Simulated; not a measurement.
# SrVB2: one candidate structure, part 2 of 3

Aim: relax SrVB2 from this start, layered alpha-NaFeO2 type (R-3m, No. 166), and see where it ends.

DFT PBE, scalar-relativistic, plane waves, PAW.

## Step 4: Relaxing cell and atoms


The input, input.yaml:

```yaml
crystal:
  lattice:
    - [1.8256641998, 1.0540477172, 5.3997614249]
    - [-1.8256641998, 1.0540477172, 5.3997614249]
    - [0.0, -2.1080954344, 5.3997614249]
  atoms:
    - { symbol: Sr, position: [0.5, 0.5, 0.5] }
    - { symbol: V, position: [0.0, 0.0, 0.0], spin: 0.93 }
    - { symbol: B, position: [0.300829784, 0.300829784, 0.300829784] }
    - { symbol: B, position: [0.699170216, 0.699170216, 0.699170216] }
basis:
  ecutwfc: 420
kpoints:
  mp_grid: { grid: [12, 12, 12] }
hamiltonian:
  xc: pbe
scf:
  occupations: { method: gaussian, width: 0.1 }
output:
  forces: true
  stress: true
  eigenvalues: true
  populations: true
magnetization:
  spin_polarized: true
relax:
  adjacent_minimum: "off"
  f_tol: 0.01
  max_steps: 80
  cell: { stress_tol: 0.05 }
```

Started as:

```
$ dft run input.yaml --threads 1 --pin off --max-ram 2560MiB --backend cpu --events-out ev --progress --plain --runs-dir out
```

Log:

```text
Warning: RAYON_NUM_THREADS=1 ignored (pool sized by the plan → 1); use --threads N
basis.fft_grid_basis auto: the FFT boxes are laid along the combinations [[1, 0, -1], [0, 1, -1], [0, 0, 1]] of the cell's own vectors, 3.651, 3.651 and 5.797 Å long. The dense box has 25×25×40 points. Along the cell's own vectors, as sized, it would have 40×40×40, 2.56 times as many. Of the 12 symmetry operations that the crystal satisfies within crystal.symmetry.tolerance (time reversal apart; of a slab, those that keep its plane) the dense box along the cell's own vectors carries 12, and the one as laid loses 8 of those. basis.fft_grid_basis: typed keeps the cell's own vectors: state it where this run's energies or levels are differenced outside the engine with another run's, or held beside a run that keeps those vectors.
Engine: dft, aarch64-unknown-linux-gnu
Pseudopotentials: kind: paw
Pseudopotential: Sr, paw, valence charge 10, recommended cutoff 420 eV (normal), Sr.paw
Pseudopotential: V, paw, valence charge 13, recommended cutoff 420 eV (normal), V.paw
Pseudopotential: B, paw, valence charge 3, recommended cutoff 420 eV (normal), B.paw
Functional definition: PBE
  parameter kappa = 0.804
  parameter beta = 0.06672455060314922
  exchange = pbe_x(kappa = kappa, mu = beta*pi^2/3)
  correlation = pbe_c(beta = beta)
Crystal: 4 atoms, lattice volume = 62.346 Å³
Basis set: ecut = 420 eV, 1201 PW (Γ), FFT grids on a1−a3, a2−a3, a3, exchange–correlation on 50×50×80 points (8 copies of the dense FFT grid, shifted against one another)
Bands: 19, of which v1, the nominal top of the filled ones, is band 15 counted from 1 (14 counted from 0)
Symmetry: 12 space group operations
Space group: R-3m (ITA 166), of the structure as read, at distance tolerance 4.0e-5 Å
Magnetic group: BNS 166.97 (UNI 1327), of the structure as read, at distance tolerance 4.0e-5 Å
k-points: 189 of 1728
Non-local potential: Sr, projectors of the file, l = 0: 3, l = 1: 2, l = 2: 2
Non-local potential: V, projectors of the file, l = 0: 3, l = 1: 2, l = 2: 3, l = 3: 1
Non-local potential: B, projectors of the file, l = 0: 2, l = 1: 2, l = 2: 1
PAW form: soft (Blöchl's): semilocal exchange-correlation on the pseudo side does not see the compensation charge
PAW one-centre angular grid: Sr, 110 points (default); XC on 64 Gauss nodes
PAW one-centre angular grid: V, 590 points (default); XC on 64 Gauss nodes
PAW one-centre angular grid: B, 110 points (default); XC on 64 Gauss nodes
Initial density: superposition of atomic densities (chi_scale 0.1, normalization cell, long waves kept (reshape's long-wave potential 0.03 eV rms))
Starting moments: Σ|m| = 0.93 μB on 1 of 4 sites
Initial wavefunctions: pseudopotential atomic-orbital guess
Functional: x = pbe(κ = 0.804, μ = 0.2195149727645171), c = pbe(β = 0.06672455060314922)
SCF iter   1: F=—  HF=-6768.644548 eV  |F-HF|=—  |Δ(HF+E_count)|=         —  Δρ=6.19e-2 (↑6.19e-2 ↓3.60e-2)  dr2=7.63e0  dr2_m=1.13e-1  M=0.777 μB ∫|m|=0.797 μB  β_m=0.30  ethr=3.10e-3  ⟨swp⟩=7.3  Hψ=42706  notcnv=0
Mixer restart at iter 1: flushing history
preconditioner: auto → Kerker (q_TF=auto, 2.402 Å⁻¹)  [metal: Δε(μ)=0.002 eV  Ē_g=9.719 eV  σ=0.100 eV  W_gap=0.01  n_scr=16 (ndim 8)  ℏωp=20.5 eV  f_vac=0.000  D(μ)=3.62/eV (n_scr^D=28)]
spin=Collinear: Kerker preconditioning applied to the charge; magnetization (m = ρ↑ − ρ↓) channel mixes plain (no charge-response kernel on spin).
SCF iter   2: F=—  HF=-6766.533481 eV  |F-HF|=—  |Δ(HF+E_count)|=    2.11e0  Δρ=2.42e-2 (↑2.42e-2 ↓1.50e-2)  dr2=1.18e0  dr2_m=2.52e-2  M=0.801 μB ∫|m|=0.833 μB  β_m=0.38  ethr=3.10e-3  ⟨swp⟩=3.0  Hψ=20107  notcnv=0  defer=61
SCF iter   3: F=—  HF=-6766.106172 eV  |F-HF|=—  |Δ(HF+E_count)|=   4.27e-1  Δρ=1.12e-2 (↑1.05e-2 ↓1.12e-2)  dr2=1.66e-1  dr2_m=3.06e-3  M=0.829 μB ∫|m|=0.873 μB  β_m=0.69  ethr=3.10e-3  ⟨swp⟩=2.6  Hψ=11459  notcnv=0  defer=61
SCF iter   4: F=—  HF=-6766.717999 eV  |F-HF|=—  |Δ(HF+E_count)|=         —  Δρ=7.08e-3 (↑7.08e-3 ↓2.86e-3)  dr2=9.01e-2  dr2_m=5.85e-3  M=0.954 μB ∫|m|=1.005 μB  β_m=0.69  ethr=5.72e-4  ⟨swp⟩=2.2  Hψ=16636  notcnv=0  defer=54
Mixer restart at iter 4: flushing history
SCF iter   5: F=—  HF=-6766.795127 eV  |F-HF|=—  |Δ(HF+E_count)|=   7.71e-2  Δρ=5.15e-3 (↑5.15e-3 ↓3.30e-3)  dr2=4.03e-2  dr2_m=7.93e-3  M=1.054 μB ∫|m|=1.115 μB  β_m=0.82  ethr=3.11e-4  ⟨swp⟩=2.1  Hψ=11099  notcnv=0  defer=56
SCF iter   6: F=—  HF=-6766.797805 eV  |F-HF|=—  |Δ(HF+E_count)|=   2.68e-3  Δρ=4.49e-3 (↑4.49e-3 ↓2.05e-3)  dr2=1.15e-2  dr2_m=5.73e-3  M=1.201 μB ∫|m|=1.281 μB  β_m=0.71  ethr=1.39e-4  ⟨swp⟩=2.1  Hψ=10369  notcnv=0  defer=56
SCF iter   7: F=—  HF=-6766.792104 eV  |F-HF|=—  |Δ(HF+E_count)|=   5.70e-3  Δρ=4.08e-3 (↑4.08e-3 ↓1.63e-3)  dr2=2.57e-2  dr2_m=1.02e-3  M=1.267 μB ∫|m|=1.367 μB  β_m=0.73  ethr=3.97e-5  ⟨swp⟩=2.2  Hψ=14455  notcnv=0  defer=57
SCF iter   8: F=—  HF=-6766.795952 eV  |F-HF|=—  |Δ(HF+E_count)|=   3.85e-3  Δρ=9.39e-4 (↑6.97e-4 ↓9.39e-4)  dr2=1.92e-3  dr2_m=1.82e-5  M=1.261 μB ∫|m|=1.360 μB  β_m=0.86  ethr=3.97e-5  ⟨swp⟩=2.1  Hψ=11691  notcnv=0  defer=60
SCF iter   9: F=—  HF=-6766.796473 eV  |F-HF|=—  |Δ(HF+E_count)|=   5.20e-4  Δρ=4.50e-4 (↑4.45e-4 ↓4.50e-4)  dr2=1.24e-5  dr2_m=1.11e-4  M=1.281 μB ∫|m|=1.383 μB  β_m=0.93  ethr=6.61e-6  ⟨swp⟩=2.1  Hψ=9915  notcnv=0  defer=64
SCF iter  10: F=—  HF=-6766.796498 eV  |F-HF|=—  |Δ(HF+E_count)|=   2.53e-5  Δρ=2.23e-4 (↑2.23e-4 ↓1.24e-4)  dr2=1.50e-5  dr2_m=1.64e-5  M=1.295 μB ∫|m|=1.400 μB  β_m=0.97  ethr=4.26e-8  ⟨swp⟩=2.3  Hψ=13435  notcnv=0  defer=64
SCF iter  11: F=—  HF=-6766.796497 eV  |F-HF|=—  |Δ(HF+E_count)|=   1.60e-6  Δρ=7.64e-5 (↑7.64e-5 ↓3.54e-5)  dr2=2.02e-6  dr2_m=1.69e-6  M=1.299 μB ∫|m|=1.405 μB  β_m=0.98  ethr=4.26e-8  ⟨swp⟩=2.0  Hψ=9691  notcnv=0  defer=64
SCF iter  12: F=—  HF=-6766.796497 eV  |F-HF|=—  |Δ(HF+E_count)|=   1.59e-7  Δρ=9.30e-6 (↑9.30e-6 ↓6.31e-6)  dr2=1.79e-8  dr2_m=3.19e-8  M=1.301 μB ∫|m|=1.408 μB  β_m=0.99  ethr=6.95e-9  ⟨swp⟩=2.0  Hψ=10395  notcnv=0  defer=64
SCF iter  13: F=—  HF=-6766.796497 eV  |F-HF|=—  |Δ(HF+E_count)|=   9.28e-9  Δρ=9.11e-7 (↑7.11e-7 ↓9.11e-7)  dr2=1.86e-9  dr2_m=7.05e-11  M=1.301 μB ∫|m|=1.408 μB  β_m=1.00  ethr=6.17e-11  ⟨swp⟩=2.2  Hψ=12049  notcnv=0  defer=64
SCF iter  14: F=-6766.796497 eV  HF=-6766.796497 eV  |F-HF|=1.64e-11  |Δ(HF+E_count)|=  9.68e-10  Δρ=1.58e-7 (↑1.55e-7 ↓1.58e-7)  dr2=6.06e-11  dr2_m=4.57e-12  M=1.301 μB ∫|m|=1.408 μB  ethr=6.42e-12  ⟨swp⟩=2.6  Hψ=21376  notcnv=0
SCF 1 converged in 14 iterations: F = -6766.796497 eV  dr2 = 6.06e-11
relax step   1: F+E_penalty+E_count = -6766.79649671 eV  Δ(F+E_penalty+E_count) = +0.000e0 eV  max|allowed force component| = 2.618e-2 eV/Å  Δτ_max = 0.0000 Å  P = +0.069 GPa  Ω = 62.346 Å³  (14 SCF iters, dr2 threshold 1.00e-7 eV, accepted)
[... from here on, the SCF cycles and remarks between the steps are left out ...]
relax step   2: F+E_penalty+E_count = -6766.79665390 eV  Δ(F+E_penalty+E_count) = -1.572e-4 eV  max|allowed force component| = 1.297e-2 eV/Å  Δτ_max = 0.0039 Å  P = +0.137 GPa  Ω = 62.249 Å³  energy of the carried Pulay correction = +5.300e-5 eV  (9 SCF iters, dr2 threshold 4.90e-8 eV, accepted)
relax step   3: F+E_penalty+E_count = -6766.79677921 eV  Δ(F+E_penalty+E_count) = -1.253e-4 eV  max|allowed force component| = 1.269e-2 eV/Å  Δτ_max = 0.0030 Å  P = +0.045 GPa  Ω = 62.294 Å³  energy of the carried Pulay correction = +2.823e-5 eV  (8 SCF iters, dr2 threshold 1.47e-7 eV, accepted)
relax step   4: F+E_penalty+E_count = -6766.79739041 eV  Δ(F+E_penalty+E_count) = -6.112e-4 eV  max|allowed force component| = 2.305e-2 eV/Å  Δτ_max = 0.0342 Å  P = -0.452 GPa  Ω = 62.462 Å³  energy of the carried Pulay correction = -6.385e-5 eV  (9 SCF iters, dr2 threshold 5.28e-8 eV, accepted)
relax step   5: F+E_penalty+E_count = -6766.79757847 eV  Δ(F+E_penalty+E_count) = -1.881e-4 eV  max|allowed force component| = 1.578e-2 eV/Å  Δτ_max = 0.0170 Å  P = -0.143 GPa  Ω = 62.325 Å³  energy of the carried Pulay correction = +1.160e-5 eV  (10 SCF iters, dr2 threshold 4.00e-7 eV, accepted)
relax step   6: F+E_penalty+E_count = -6766.79788849 eV  Δ(F+E_penalty+E_count) = -3.100e-4 eV  max|allowed force component| = 6.414e-3 eV/Å  Δτ_max = 0.0113 Å  P = -0.159 GPa  Ω = 62.281 Å³  energy of the carried Pulay correction = +3.528e-5 eV  (9 SCF iters, dr2 threshold 9.44e-8 eV, accepted)
relax step   7: F+E_penalty+E_count = -6766.79800351 eV  Δ(F+E_penalty+E_count) = -1.150e-4 eV  max|allowed force component| = 1.635e-3 eV/Å  Δτ_max = 0.0005 Å  P = -0.036 GPa  Ω = 62.210 Å³  energy of the carried Pulay correction = +7.429e-5 eV  (7 SCF iters, dr2 threshold 1.36e-7 eV, accepted)
relax step   8: F+E_penalty+E_count = -6766.79801824 eV  Δ(F+E_penalty+E_count) = -1.473e-5 eV  max|allowed force component| = 5.486e-5 eV/Å  Δτ_max = 0.0002 Å  P = -0.004 GPa  Ω = 62.194 Å³  energy of the carried Pulay correction = +8.352e-5 eV  (7 SCF iters, dr2 threshold 8.32e-9 eV, accepted)
relax step   9: F+E_penalty+E_count = -6766.79794501 eV  Δ(F+E_penalty+E_count) = +7.323e-5 eV  max|allowed force component| = 2.621e-5 eV/Å  Δτ_max = 0.0000 Å  P = -0.007 GPa  Ω = 62.194 Å³  stress off target by 1.12e-2 GPa  SCF on the basis re-selected at this cell (its energy is not comparable with the rows above)  (10 SCF iters)
basis re-selected at this cell: Δ(F+E_penalty+E_count) = +7.323e-5 eV, ΔP = -0.003 GPa vs the last step (what re-selecting the basis moved, of the pressure what is left beyond the Pulay correction that the steps carried, after the strain that the cell walked since its last selection, with what the two solves' SCF thresholds leave and, on support functions, any second-order correction that the steps lacked; it is no measure of the basis error at this ecutwfc). This SCF's stress stands 1.12e-2 GPa from its target on what of the cell is left free (relax.cell.stress_tol is 5.00e-2 GPa) and its largest allowed force component is 2.62e-5 eV/Å (relax.f_tol is 1.00e-2 eV/Å): within both
SCF converged after 10 iterations
Magnetization: 0.9567 μB (14.9784 up, 14.0216 down)
Absolute magnetization: 1.0372 μB (∫|ρ↑−ρ↓|, with the PAW one-centre terms)
Spin contamination: 0.0235 ħ² per cell (⟨S²⟩ above its minimum at these occupations)
Per-site moments (μB) at R_I (Å): [(0.028107588000525215, 1.2392767663943203), (0.5955712314189558, 0.8971277207545916), (0.00773926404695044, 0.8971277207545916), (0.007739264046950456, 0.8971277207545918)]
Free energy (F): -6766.797945 eV
Harris-Foulkes:  -6766.797945 eV  (|F-HF|=5.46e-12)
Internal energy: -6766.781783 eV  (E = F + TS)
E sigma→0 (E₀):  -6766.789864 eV
Entropy (-TS):   -0.016162 eV (-4.041 meV/atom)
Fermi energy:    10.388853 eV
--- Per-component energies (eV) ---
  E_band       = -268.167064
  E_kinetic    = 671.438641
  E_local      = -2073.296617  (includes V_loc(G=0)·N_el)
  E_nonlocal   = 182.182198
  E_hartree    = 798.325020
  E_xc         = -365.879465
  E_vxc        = -400.939191  (∫ρ·V_xc dr)
  E_paw        = -3964.795575  (= ΣΔE_a)
  E_vpaw       = -244.202482  (= ΣTr[D̂ρ^β])
  E_aug_tail   = 0.000256  (compensation charges beyond the density's cutoff)
  E_ewald      = -2014.756242
  E_smearing   = -0.016162  (= −TS)
  E_closure    = 0.000000  (closes the sum)
  Σ components = -6766.797945   (vs F -6766.797945, Δ=0.00e0)
--- Forces (eV/Å), atoms counted from 1 ---
  atom   1  Sr     0.00000000     0.00000000     0.00000000
  atom   2  V      0.00000000     0.00000000     0.00000000
  atom   3  B      0.00000000    -0.00000000     0.00002621
  atom   4  B     -0.00000000     0.00000000    -0.00002621
  max |Σ_I F_I| component: 2.02e-18 eV/Å
--- Stress (GPa, compression-positive) ---
       -0.011160       0.000000       0.000000
        0.000000      -0.011160       0.000000
        0.000000       0.000000       0.000459
  P = ⅓ Tr σ = -0.0073 GPa (-0.073 kbar)
--- Band table (eV; the first three rows and the last of 378) ---
  k-point 0 ↑: bands = ["-53.9196", "-27.8045", "-27.8045", "-27.7660", "-24.3772", "-6.4579", "-6.1822", "-6.1822", "0.4066", "6.8248", "6.8248", "6.9414", "7.3481", "10.4176", "10.4176", "12.0065", "13.3349", "13.7093", "13.7093"]
  k-point 1 ↑: bands = ["-53.9195", "-27.8073", "-27.8053", "-27.7657", "-24.3719", "-6.4481", "-6.2381", "-6.1939", "0.5157", "6.4068", "6.9008", "7.1856", "7.5370", "10.3468", "10.3710", "12.0433", "13.1308", "13.4468", "13.5529"]
  k-point 2 ↑: bands = ["-53.9190", "-27.8152", "-27.8075", "-27.7650", "-24.3572", "-6.4212", "-6.3868", "-6.2255", "0.8333", "5.8925", "7.1247", "7.3099", "7.9571", "10.1335", "10.2449", "11.9660", "12.3375", "12.8650", "13.6104"]
  k-point 188 ↓: bands = ["-53.2305", "-27.2203", "-27.2203", "-26.8835", "-24.3557", "-6.4974", "-6.1613", "-6.1613", "0.9678", "5.3538", "7.1385", "7.1385", "9.5810", "11.3940", "11.3940", "11.6934", "12.7864", "12.7864", "12.9008"]
--- Relaxed structure (8 steps of the walk, 8 accepted, 1 SCFs on fresh bases) ---
  F+E_penalty+E_count = -6766.79794501 eV   max|allowed force component| = 2.621e-5 eV/Å   (the final SCF, on the basis selected at the relaxed cell)
  cell:  # Å, volume = 62.1937 Å³
    - [1.8186679701122503, 1.0500084421108582, 5.42811461574381]
    - [-1.8186679701122503, 1.0500084421108582, 5.42811461574381]
    - [8.605177606448986e-35, -2.1000168842217164, 5.42811461574381]
  atoms:
    - { symbol: Sr, position: [0.5000000000000001, 0.5000000000000001, 0.5000000000000001] }
    - { symbol: V, position: [-8.366127124044677e-22, -8.366127124045667e-22, -8.366127124045536e-22] }
    - { symbol: B, position: [0.2985994814381649, 0.2985994814381649, 0.2985994814381649] }
    - { symbol: B, position: [0.7014005185618353, 0.7014005185618353, 0.7014005185618353] }
--- Löwdin populations: 4 sites ---
  site symbol       q [e]    m [muB]
     0     Sr      8.4288     0.0237
     1      V     12.4472     0.8357
     2      B      3.8682     0.0194
     3      B      3.8682     0.0194
  spilling = 0.013364 (of n_electrons = 29.000000)
```

It took 4.8 min on 1 thread of Arm Neoverse V2, shared host; peak memory 0.62 GiB.

The steps of the relaxation:

```csv
step,energy from step 1 (eV/cell),largest force component (eV/Å),pressure (GPa),volume (Å³)
1,0.0000,0.0262,0.07,62.35
2,-0.0002,0.0130,0.14,62.25
3,-0.0003,0.0127,0.04,62.29
4,-0.0009,0.0230,-0.45,62.46
5,-0.0011,0.0158,-0.14,62.32
6,-0.0014,0.0064,-0.16,62.28
7,-0.0015,0.0016,-0.04,62.21
8,-0.0015,0.0001,0.00,62.19
9,-0.0014,0.0000,-0.01,62.19
```

Step 1 is the start. Step 9 repeats the geometry before it on a plane-wave basis chosen anew for that cell, so its energy need not be comparable with the rows above.

Lengths and angles in the start's conventional setting:

|  | before | after | change |
| --- | --- | --- | --- |
| a (Å) | 3.651 | 3.637 | -0.4 % |
| b (Å) | 3.651 | 3.637 | -0.4 % |
| c (Å) | 16.199 | 16.284 | +0.5 % |
| volume (Å³/atom) | 15.59 | 15.55 | -0.2 % |
| shortest distance (Å) | 2.173 | 2.175 | +0.1 % |
| space group (0.01 Å) | R-3m | R-3m | same |

The run keeps the 12 symmetry operations of the start, so it could not have lowered the symmetry.

By site:

```
atom  moment in the atom's sphere (μB)  Löwdin electrons
 Sr1                              0.03              8.43
  V2                              0.60             12.45
  B3                              0.01              3.87
  B4                              0.01              3.87
```

The Löwdin counts miss 0.39 of the 29 electrons, which the atomic orbitals do not span, so they are no charges.

(Part 2 of 3 ends here.)
